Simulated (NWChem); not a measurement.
```tsv
	SMILES	formula	geometry optimised at
A	C1=CCC=C1	C5H6	B3LYP/6-31G* (spherical d)
B	C[Si](O)(O)F	CH5FO2Si	PBE0/def2-SVP
C	O[SiH](O)CF	CH5FO2Si	PBE0/def2-SVP
D	[SiH2](O)[SiH2]N	Si2NH7O	B3LYP/6-31G* (spherical d)
```

Task: Rank by dipole moment, lowest first, as NWChem gives it at PW6B95/def2-TZVP. Flexible species stand in one conformer each, which need not be the lowest.

Result: A (0.45 D), B (1.22 D), D (1.47 D), C (1.74 D)
